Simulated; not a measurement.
# InBAsP: random occupations of a lattice

Aim: for InBAsP, place the elements on a lattice in several ways and compare the relaxed cells.

Program: an electronic-structure code. Level of theory: DFT r2SCAN, scalar-relativistic, plane waves, PAW. These are calculated values, not measurements.

**1. The system as given**

The cell holds 20 atoms (As5B5In5P5): a = 6.392 Å, b = 6.392 Å, c = 9.764 Å, α = 83.74°, β = 70.89°, γ = 70.53°.

The sites of an ideal zinc blende lattice, at a guessed lattice constant, take 5 In, 5 B; 5 P, 5 As (sublattices apart by semicolons), with a shake of 0.02 Å. Warren-Cowley parameters of the first shell (negative: unlike neighbours preferred): B-In -0.27. In a cell this small the draw can fall short of the order aimed at.

The coordinates stand in the first input below.

**2. Relaxing on a coarse mesh**

Cell and atoms move without symmetry, on a coarse mesh with loose thresholds.

input.yaml reads:

```yaml
crystal:
  lattice:
    - [2.60962322, 2.60962322, 5.21924644]
    - [-2.60962322, -2.60962322, 5.21924644]
    - [7.82886966, -5.21924644, 2.60962322]
  atoms:
    - { symbol: B, position: [0.0993162179, 0.4993361674, 0.8018050125] }
    - { symbol: B, position: [0.3930450096, 0.0007313655, 0.2046306252] }
    - { symbol: B, position: [0.8018507365, 0.9985254726, 0.3995822626] }
    - { symbol: B, position: [0.7087488823, 0.4960123494, 0.6008123546] }
    - { symbol: B, position: [0.4993750685, 0.4983104512, 0.9987503002] }
    - { symbol: P, position: [0.5777663786, 0.8746452926, 0.5970935311] }
    - { symbol: P, position: [0.4729189069, 0.3723729795, 0.7975515926] }
    - { symbol: P, position: [0.3775403648, 0.8772898494, 0.9999667429] }
    - { symbol: P, position: [0.0754525227, 0.3735427447, 0.5995135334] }
    - { symbol: P, position: [0.8811940076, 0.3741116816, 0.998034706] }
    - { symbol: As, position: [0.9710997536, 0.8719729903, 0.8025327028] }
    - { symbol: As, position: [0.7749999984, 0.874270543, 0.1973615129] }
    - { symbol: As, position: [0.6745442515, 0.3807269512, 0.4015720819] }
    - { symbol: As, position: [0.1763856389, 0.8743623912, 0.3979547378] }
    - { symbol: As, position: [0.2754930859, 0.3708172365, 0.2007078488] }
    - { symbol: In, position: [0.2008357654, 0.9981731157, 0.6001564713] }
    - { symbol: In, position: [0.5982675531, 0.0009218122, 0.8008284091] }
    - { symbol: In, position: [0.0020904958, 0.0023590288, 0.9984888538] }
    - { symbol: In, position: [0.2983600257, 0.4963780801, 0.4026441832] }
    - { symbol: In, position: [0.9000487706, 0.4976588368, 0.202486746] }
  symmetry: { detect: false }
basis:
  ecutwfc: 500
kpoints:
  mp_grid: { grid: [2, 2, 2], shift: [0.5, 0.5, 0.5] }
hamiltonian:
  xc: r2scan
scf:
  occupations: { method: gaussian, width: 0.1 }
  lower_state_search: "off"
output:
  forces: true
  stress: true
  eigenvalues: true
relax:
  adjacent_minimum: "off"
  f_tol: 0.04
  max_steps: 50
  cell: { stress_tol: 0.3 }
```

The run is started by

```bash
> dft run input.yaml --threads 4 --pin off --max-ram 9216MiB --backend cpu --events-out ev --progress --plain --runs-dir out
```

Log, cut to the lines that bear on the results:

```text
Warning: RAYON_NUM_THREADS=4 ignored (pool sized by the plan → 4); use --threads N
[...]
Pseudopotentials: kind: paw
Pseudopotential: B, paw, valence charge 3, recommended cutoff 500 eV (meta_gga), B.paw
Pseudopotential: P, paw, valence charge 5, recommended cutoff 500 eV (meta_gga), P.paw
Pseudopotential: As, paw, valence charge 15, recommended cutoff 500 eV (meta_gga), As.paw
Pseudopotential: In, paw, valence charge 13, recommended cutoff 500 eV (meta_gga), In.paw
Functional definition: r2SCAN
[...]
Crystal: 20 atoms, lattice volume = 355.438 Å³
Basis set: ecut = 500 eV, 9009 PW (Γ), exchange–correlation on 192×192×288 points (64 copies of the dense FFT grid, shifted against one another)
[...]
relax step   4: F+E_penalty+E_count = -56962.33731128 eV  Δ(F+E_penalty+E_count) = -6.779e-1 eV  max|allowed force component| = 4.727e-1 eV/Å  Δτ_max = 0.1633 Å  P = +2.042 GPa  Ω = 365.817 Å³  energy of the carried Pulay correction = -1.287e-3 eV  (7 SCF iters, dr2 threshold 2.00e-6 eV, accepted)
[...]
relax step   5: F+E_penalty+E_count = -56962.44849096 eV  Δ(F+E_penalty+E_count) = -1.112e-1 eV  max|allowed force component| = 1.195e-1 eV/Å  Δτ_max = 0.0524 Å  P = -0.252 GPa  Ω = 374.757 Å³  energy of the carried Pulay correction = -2.367e-3 eV  (7 SCF iters, dr2 threshold 2.00e-6 eV, accepted)
[...]
SCF iter   1: F=-56962.452681 eV  HF=-56962.447024 eV  |F-HF|=5.66e-3  |Δ(HF+E_count)|=         —  Δρ=7.14e-4  dr2=1.91e-3  dr2_τ=7.10e-3  ethr=1.01e-6  ⟨swp⟩=3.0  Hψ=2109  notcnv=0
[...]
```

**3. The log goes on: elements placed on the zinc blende lattice with unlike neighbours**

Output, continued:

```text
SCF iter   2: F=-56962.453939 eV  HF=-56962.454004 eV  |F-HF|=6.52e-5  |Δ(HF+E_count)|=   6.98e-3  Δρ=3.70e-4  dr2=4.33e-4  dr2_τ=1.29e-5  ethr=1.01e-6  ⟨swp⟩=2.0  Hψ=716  notcnv=0
SCF iter   3: F=-56962.454025 eV  HF=-56962.454021 eV  |F-HF|=3.98e-6  |Δ(HF+E_count)|=   1.66e-5  Δρ=1.69e-4  dr2=8.43e-5  dr2_τ=1.82e-6  ethr=2.41e-7  ⟨swp⟩=2.0  Hψ=550  notcnv=0
SCF iter   4: F=-56962.454032 eV  HF=-56962.454035 eV  |F-HF|=2.41e-6  |Δ(HF+E_count)|=   1.37e-5  Δρ=2.56e-5  dr2=5.14e-6  dr2_τ=1.60e-7  ethr=4.68e-8  ⟨swp⟩=2.0  Hψ=579  notcnv=0
SCF iter   5: F=-56962.454034 eV  HF=-56962.454035 eV  |F-HF|=1.43e-7  |Δ(HF+E_count)|=   8.18e-8  Δρ=9.25e-6  dr2=5.62e-7  dr2_τ=2.03e-8  ethr=4.96e-10  ⟨swp⟩=9.2  Hψ=2199  notcnv=0
SCF 6 converged in 5 iterations: F = -56962.454034 eV  dr2 = 5.62e-7
relax step   6: F+E_penalty+E_count = -56962.45403449 eV  Δ(F+E_penalty+E_count) = -5.544e-3 eV  max|allowed force component| = 1.786e-2 eV/Å  Δτ_max = 0.0133 Å  P = -0.012 GPa  Ω = 373.739 Å³  energy of the carried Pulay correction = -2.245e-3 eV  (5 SCF iters, dr2 threshold 8.92e-7 eV, accepted)
Basis set: ecut = 500 eV, 9509 PW (Γ), exchange–correlation on 192×192×300 points (64 copies of the dense FFT grid, shifted against one another)
Initial wavefunctions: pseudopotential atomic-orbital guess (no wavefunctions were taken with the density)
iter 1 solved again at ethr=1.11e-6 eV; its pass at ethr=3.10e-3 eV (dr2=2.00e-3 eV) is discarded
SCF iter   1: F=-56962.457413 eV  HF=-56962.457371 eV  |F-HF|=4.14e-5  |Δ(HF+E_count)|=         —  Δρ=7.32e-5  dr2=2.81e-6  dr2_τ=1.19e-5  ethr=1.11e-6  ⟨swp⟩=4.0  Hψ=3043  notcnv=0
eigensolver tolerance schedule: the retry pair's looser diagonalisation over-reported the residual by 713.10 of it (diagonalisation noise at 0.34 of the residual, at the tolerance the schedule requests for it); recorded, not acted on — ethr = c·dr2/N_el stays at c = 1.0e-1
preconditioner: auto → Resta (q_TF=auto, 2.416 Å⁻¹)  ε∞=3.9  [insulator: Δε(μ)=1.542 eV  Ē_g=12.917 eV  σ=0.100 eV  W_gap=1.00  n_scr=82 (ndim 8)  ℏωp=21.9 eV  f_vac=0.001  D(μ)=0.00/eV (n_scr^D=0)  ε∞_Penn≈3.9]
SCF iter   2: F=-56962.457275 eV  HF=-56962.457265 eV  |F-HF|=9.50e-6  |Δ(HF+E_count)|=   1.06e-4  Δρ=3.83e-5  dr2=8.56e-7  dr2_τ=5.68e-7  ethr=1.56e-9  ⟨swp⟩=3.0  Hψ=896  notcnv=0
SCF iter   3: F=-56962.457275 eV  HF=-56962.457275 eV  |F-HF|=3.20e-7  |Δ(HF+E_count)|=   9.40e-6  Δρ=8.22e-6  dr2=7.24e-8  dr2_τ=1.97e-8  ethr=4.75e-10  ⟨swp⟩=2.0  Hψ=700  notcnv=0
SCF iter   4: F=-56962.457275 eV  HF=-56962.457275 eV  |F-HF|=3.24e-9  |Δ(HF+E_count)|=   3.41e-7  Δρ=1.22e-6  dr2=6.68e-9  dr2_τ=3.34e-10  ethr=4.00e-12  ⟨swp⟩=8.8  Hψ=2069  notcnv=0
SCF 7 converged in 4 iterations: F = -56962.457275 eV  dr2 = 6.68e-9
relax step   7: F+E_penalty+E_count = -56962.45727486 eV  Δ(F+E_penalty+E_count) = -3.240e-3 eV  max|allowed force component| = 1.791e-2 eV/Å  Δτ_max = 0.0000 Å  P = -0.006 GPa  Ω = 373.739 Å³  stress off target by 5.66e-2 GPa  SCF on the basis re-selected at this cell (its energy is not comparable with the rows above)  (4 SCF iters)
basis re-selected at this cell: Δ(F+E_penalty+E_count) = -3.240e-3 eV, ΔP = +0.005 GPa vs the last step (what re-selecting the basis moved, of the pressure what is left beyond the Pulay correction that the steps carried, after the strain that the cell walked since its last selection, with what the two solves' SCF thresholds leave and, on support functions, any second-order correction that the steps lacked; it is no measure of the basis error at this ecutwfc). The dense FFT grid was sized anew with the basis: this SCF ran on 48×48×75 points, the steps before it on 48×48×72, so part of this shift can come from that change (see relax.cell in the input reference). This SCF's stress stands 5.66e-2 GPa from its target on what of the cell is left free (relax.cell.stress_tol is 3.00e-1 GPa) and its largest allowed force component is 1.79e-2 eV/Å (relax.f_tol is 4.00e-2 eV/Å): within both
SCF converged after 4 iterations
Free energy (F): -56962.457275 eV
Harris-Foulkes:  -56962.457275 eV  (|F-HF|=3.24e-9)
Internal energy: -56962.457275 eV  (E = F + TS)
E sigma→0 (E₀):  -56962.457275 eV
Fermi energy:    9.437694 eV
--- Per-component energies (eV) ---
  E_band       = -1400.411475
  E_kinetic    = 2315.971967
  E_local      = -17179.401018  (includes V_loc(G=0)·N_el)
  E_nonlocal   = -1288.163532
  E_hartree    = 8338.492594
  E_xc         = -1823.396760
  E_vxc        = -1484.485353  (∫ρ·V_xc dr)
  E_paw        = -33443.636271  (= ΣΔE_a)
  E_vpaw       = -524.045977  (= ΣTr[D̂ρ^β])
  E_aug_tail   = 0.000005  (compensation charges beyond the density's cutoff)
  E_vtau       = 82.732924  (kinetic-family band-sum trace: ∫τ·v_τ [+ j·A + Jᵃ·Aᵃ] dr)
  E_ewald      = -13879.318529
  E_core_change = -3.005731  (= ΣΔE_core)
  E_smearing   = -0.000000  (= −TS)
  E_closure    = -0.000000  (closes the sum)
  Σ components = -56962.457275   (vs F -56962.457275, Δ=0.00e0)
--- Forces (eV/Å), atoms counted from 1 ---
  atom   1  B     -0.00681327    -0.00662019     0.00216490
  atom   2  B      0.00236002    -0.00785616     0.01106435
  atom   3  B     -0.00550514    -0.00121298     0.01077249
  atom   4  B     -0.00236897     0.01546497     0.00031404
  atom   5  B      0.01580605    -0.00154519     0.00079178
  atom   6  P     -0.01031463    -0.00010071    -0.00104719
  atom   7  P     -0.00296117    -0.00127551    -0.00598808
  atom   8  P      0.00057203    -0.00737602    -0.00094212
  atom   9  P     -0.00139221     0.00990649     0.00527749
  atom  10  P      0.00758097    -0.00853151     0.00309848
  atom  11  As     0.01326863     0.00916946    -0.00962061
  atom  12  As     0.00136379    -0.00624695    -0.00784352
  atom  13  As     0.01298234     0.00148781    -0.00294425
  atom  14  As    -0.00896633     0.00085360    -0.00846465
  atom  15  As     0.00343397     0.01050268    -0.00237633
  atom  16  In    -0.01312176     0.00902475     0.01497981
  atom  17  In    -0.01273335    -0.00995058     0.00483945
  atom  18  In     0.00605585    -0.01401529     0.01177537
  atom  19  In     0.01109457    -0.00957738    -0.01431703
  atom  20  In    -0.01032137     0.01790784    -0.01153447
  max |Σ_I F_I| component: 2.00e-5 eV/Å
--- Stress (GPa, compression-positive) ---
        0.011651      -0.026470      -0.018615
       -0.026470       0.011536      -0.015790
       -0.018615      -0.015790      -0.042315
  P = ⅓ Tr σ = -0.0064 GPa (-0.064 kbar)
--- Band table (eV) ---
  k-point 0: bands = ["-27.1266", "-27.1265", "-27.1256", "-27.1255", "-27.1168", "-27.1167", "-27.1054", "-27.1052", "-27.0963", "-27.0961", "-27.0316", "-27.0295", "-27.0249", "-27.0244", "-27.0205", "-27.0193", "-27.0185", "-27.0172", "-27.0029", "-27.0021", "-26.6130", "-26.6059", "-26.5944", "-26.5844", "-26.5833", "-6.3299", "-6.2914", "-6.2769", "-6.2497", "-6.2443", "-6.1964", "-6.1693", "-6.1309", "-6.1202", "-6.1142", "-6.0877", "-6.0598", "-6.0539", "-6.0353", "-6.0255", "-6.0160", "-6.0106", "-5.9817", "-5.9781", "-5.9717", "-5.9366", "-5.9304", "-5.9036", "-5.8696", "-5.8499", "-4.8662", "-3.9902", "-3.4972", "-2.9942", "-2.6884", "-2.4399", "-2.1915", "-1.9784", "-1.8678", "-1.6256", "0.9717", "1.3005", "1.9590", "2.0293", "2.1421", "2.4824", "2.9096", "3.2777", "3.3173", "4.3734", "4.4312", "4.6730", "4.8423", "5.0090", "5.3860", "5.6915", "5.8857", "6.0150", "6.3796", "6.5626", "6.7365", "6.8750", "7.0641", "7.2917", "7.5427", "7.7099", "7.9197", "8.0279", "8.1245", "8.4272", "10.5276", "10.7631", "10.9121", "11.0830", "11.2851", "11.5589", "11.8068", "11.8381", "12.0081", "12.1989", "12.3261", "12.5580", "12.9011", "13.0144", "13.2198", "13.3448", "13.5356", "13.6950", "13.8103", "14.0367"]
  k-point 1: bands = ["-27.1266", "-27.1265", "-27.1256", "-27.1255", "-27.1168", "-27.1167", "-27.1054", "-27.1052", "-27.0963", "-27.0961", "-27.0316", "-27.0295", "-27.0249", "-27.0244", "-27.0205", "-27.0193", "-27.0185", "-27.0172", "-27.0029", "-27.0021", "-26.6130", "-26.6059", "-26.5944", "-26.5844", "-26.5833", "-6.3221", "-6.2972", "-6.2815", "-6.2488", "-6.2448", "-6.1946", "-6.1810", "-6.1252", "-6.1174", "-6.1086", "-6.0875", "-6.0656", "-6.0509", "-6.0418", "-6.0177", "-6.0143", "-6.0118", "-5.9824", "-5.9782", "-5.9716", "-5.9357", "-5.9316", "-5.9038", "-5.8689", "-5.8503", "-4.7026", "-4.3928", "-3.2222", "-2.9522", "-2.7754", "-2.2969", "-2.2525", "-2.0545", "-1.7928", "-1.6228", "1.0377", "1.2951", "1.5992", "2.0224", "2.1003", "2.3579", "2.5698", "3.4132", "4.1664", "4.3831", "4.4133", "4.6585", "5.0257", "5.1842", "5.3991", "5.6973", "5.7615", "6.0573", "6.1271", "6.3859", "6.6527", "6.8243", "6.9986", "7.2995", "7.4186", "7.4917", "8.0212", "8.1007", "8.4125", "8.6668", "10.2086", "10.8687", "10.9421", "11.0628", "11.2272", "11.4665", "11.5566", "11.7035", "11.9102", "12.0036", "12.1835", "12.6143", "12.9175", "13.0593", "13.1996", "13.4490", "13.6595", "13.7510", "13.9806", "14.2152"]
  k-point 2: bands = ["-27.1266", "-27.1265", "-27.1256", "-27.1255", "-27.1168", "-27.1167", "-27.1054", "-27.1052", "-27.0963", "-27.0961", "-27.0316", "-27.0295", "-27.0249", "-27.0244", "-27.0205", "-27.0193", "-27.0185", "-27.0172", "-27.0029", "-27.0021", "-26.6130", "-26.6059", "-26.5944", "-26.5844", "-26.5833", "-6.3345", "-6.2911", "-6.2795", "-6.2420", "-6.2280", "-6.1958", "-6.1719", "-6.1455", "-6.1182", "-6.1148", "-6.0868", "-6.0680", "-6.0544", "-6.0364", "-6.0236", "-6.0040", "-6.0013", "-5.9822", "-5.9762", "-5.9743", "-5.9357", "-5.9325", "-5.9039", "-5.8714", "-5.8507", "-4.6937", "-3.9975", "-3.6030", "-3.2379", "-2.7230", "-2.5477", "-2.3485", "-2.1492", "-1.5786", "-1.4759", "0.9233", "1.2338", "2.0717", "2.3892", "2.7085", "3.1029", "3.3874", "3.5168", "3.8148", "4.0810", "4.3969", "4.4625", "4.6786", "4.7500", "4.9706", "5.2309", "5.3952", "5.5994", "5.8706", "6.0327", "6.3221", "6.4898", "6.8187", "7.2049", "7.2354", "7.6548", "7.7712", "8.0506", "8.2172", "8.4499", "10.7855", "11.2380", "11.3936", "11.6969", "11.8552", "11.9799", "12.1864", "12.3433", "12.5179", "12.6285", "12.7473", "12.9769", "13.1214", "13.3398", "13.6186", "13.6895", "13.8614", "14.0283", "14.2441", "14.3777"]
  k-point 3: bands = ["-27.1266", "-27.1265", "-27.1256", "-27.1255", "-27.1168", "-27.1167", "-27.1054", "-27.1052", "-27.0963", "-27.0961", "-27.0316", "-27.0295", "-27.0249", "-27.0244", "-27.0205", "-27.0193", "-27.0185", "-27.0172", "-27.0029", "-27.0021", "-26.6130", "-26.6059", "-26.5944", "-26.5844", "-26.5833", "-6.3244", "-6.3051", "-6.2883", "-6.2350", "-6.2211", "-6.1912", "-6.1818", "-6.1360", "-6.1212", "-6.1151", "-6.0878", "-6.0675", "-6.0587", "-6.0374", "-6.0154", "-6.0065", "-6.0009", "-5.9845", "-5.9752", "-5.9743", "-5.9357", "-5.9329", "-5.9041", "-5.8711", "-5.8508", "-4.5505", "-4.2886", "-3.5224", "-3.1911", "-2.8668", "-2.4968", "-2.1997", "-1.9800", "-1.6541", "-1.5534", "0.9723", "1.3377", "1.7789", "2.2464", "2.5441", "3.0919", "3.2447", "3.4298", "3.9475", "4.3646", "4.4822", "4.6964", "4.8030", "4.8499", "5.0953", "5.2789", "5.4355", "5.4954", "5.7290", "5.9271", "6.4621", "6.6637", "6.7945", "7.0445", "7.2484", "7.4580", "7.7414", "7.9128", "8.3258", "8.4686", "10.6096", "10.9836", "11.2903", "11.4352", "11.8703", "12.0138", "12.2314", "12.3214", "12.3880", "12.6555", "12.9087", "13.0597", "13.2017", "13.4661", "13.6264", "13.7655", "14.0017", "14.0728", "14.2065", "14.3120"]
--- Relaxed structure (6 steps of the walk, 6 accepted, 1 SCFs on fresh bases) ---
  F+E_penalty+E_count = -56962.45727486 eV   max|allowed force component| = 1.791e-2 eV/Å   (the final SCF, on the basis selected at the relaxed cell)
  cell:  # Å, volume = 373.7394 Å³
    - [2.716099270220818, 2.717026175556249, 5.011718223432773]
    - [-2.7649289316756986, -2.7649821423977703, 5.060111037580974]
    - [8.127271906318436, -5.411934328501781, 2.5053130525830367]
  atoms:
    - { symbol: B, position: [0.09167050639248586, 0.5037911465686531, 0.800190646655006] }
    - { symbol: B, position: [0.40372343549188927, -0.012046532113813874, 0.1858883316779955] }
    - { symbol: B, position: [0.789693149633469, 0.9877066473519851, 0.4142801506420233] }
    - { symbol: B, position: [0.6943753770185764, 0.5048805968674962, 0.6229900927946983] }
    - { symbol: B, position: [0.5173820412812955, 0.5050172534139856, 0.9774032922392951] }
    - { symbol: P, position: [0.6266454283767876, 0.8320963772594603, 0.5773337567181376] }
    - { symbol: P, position: [0.4530214016710651, 0.42723915926085826, 0.8001822633786065] }
    - { symbol: P, position: [0.40372520309162124, 0.8323235986133706, 1.022857966991885] }
    - { symbol: P, position: [0.024540429727850865, 0.40906406463538153, 0.6351700026443522] }
    - { symbol: P, position: [0.8601030815299194, 0.40900574663384737, 0.9650095195747355] }
    - { symbol: As, position: [1.003940378956838, 0.8331054146909411, 0.8000153022438455] }
    - { symbol: As, position: [0.7142619314793073, 0.9080243967682853, 0.23899419134454086] }
    - { symbol: As, position: [0.6897749970646205, 0.33230833656588143, 0.44692318580769325] }
    - { symbol: As, position: [0.15335670504954724, 0.9082528320257242, 0.36127974129924456] }
    - { symbol: As, position: [0.3367273986726777, 0.332584001439078, 0.15332062820613443] }
    - { symbol: In, position: [0.21683884181386937, 1.0096496540866797, 0.5848238884653371] }
    - { symbol: In, position: [0.5922111160692275, 0.011593428423985752, 0.7999899185332261] }
    - { symbol: In, position: [0.0012767763042430547, 0.009474472073163598, 1.015554315178959] }
    - { symbol: In, position: [0.29346739804264577, 0.49426116538797726, 0.39922836410219137] }
    - { symbol: In, position: [0.8925978366320604, 0.4941875797470614, 0.2010386502020928] }
```

Wall time 2.2 min (4 threads of Intel Xeon Platinum 8488C (Sapphire Rapids), shared host); peak memory 1.8 GiB.

Step by step:

| step | energy from step 1 (eV/cell) | largest force component (eV/Å) | pressure (GPa) | volume (Å³) |
| --- | --- | --- | --- | --- |
| 1 | 0.0000 | 8.0523 | 21.07 | 355.44 |
| 2 | -10.6478 | 3.6736 | 5.02 | 375.63 |
| 3 | -14.4212 | 1.5233 | -0.67 | 381.70 |
| 4 | -15.0991 | 0.4727 | 2.04 | 365.82 |
| 5 | -15.2103 | 0.1195 | -0.25 | 374.76 |
| 6 | -15.2158 | 0.0179 | -0.01 | 373.74 |
| 7 | -15.2191 | 0.0179 | -0.01 | 373.74 |

Step 1 is the start. Step 7 repeats the geometry before on a plane-wave basis chosen anew for that cell, so the energy can jump there without any move; the table keeps such jumps.

| input's cell | before | after | change |
| --- | --- | --- | --- |
| a (Å) | 6.392 | 6.315 | -1.2 % |
| b (Å) | 6.392 | 6.395 | +0.0 % |
| c (Å) | 9.764 | 10.081 | +3.2 % |
| α (°) | 83.74 | 85.40 | +1.66° |
| β (°) | 70.89 | 71.76 | +0.87° |
| γ (°) | 70.53 | 75.17 | +4.64° |
| volume (Å³/atom) | 17.77 | 18.69 | +5.1 % |

The largest move, 0.55 Å, apart from the change of the cell, is shared by several atoms, As13 among them.

(Continued in part 2 of 3.)
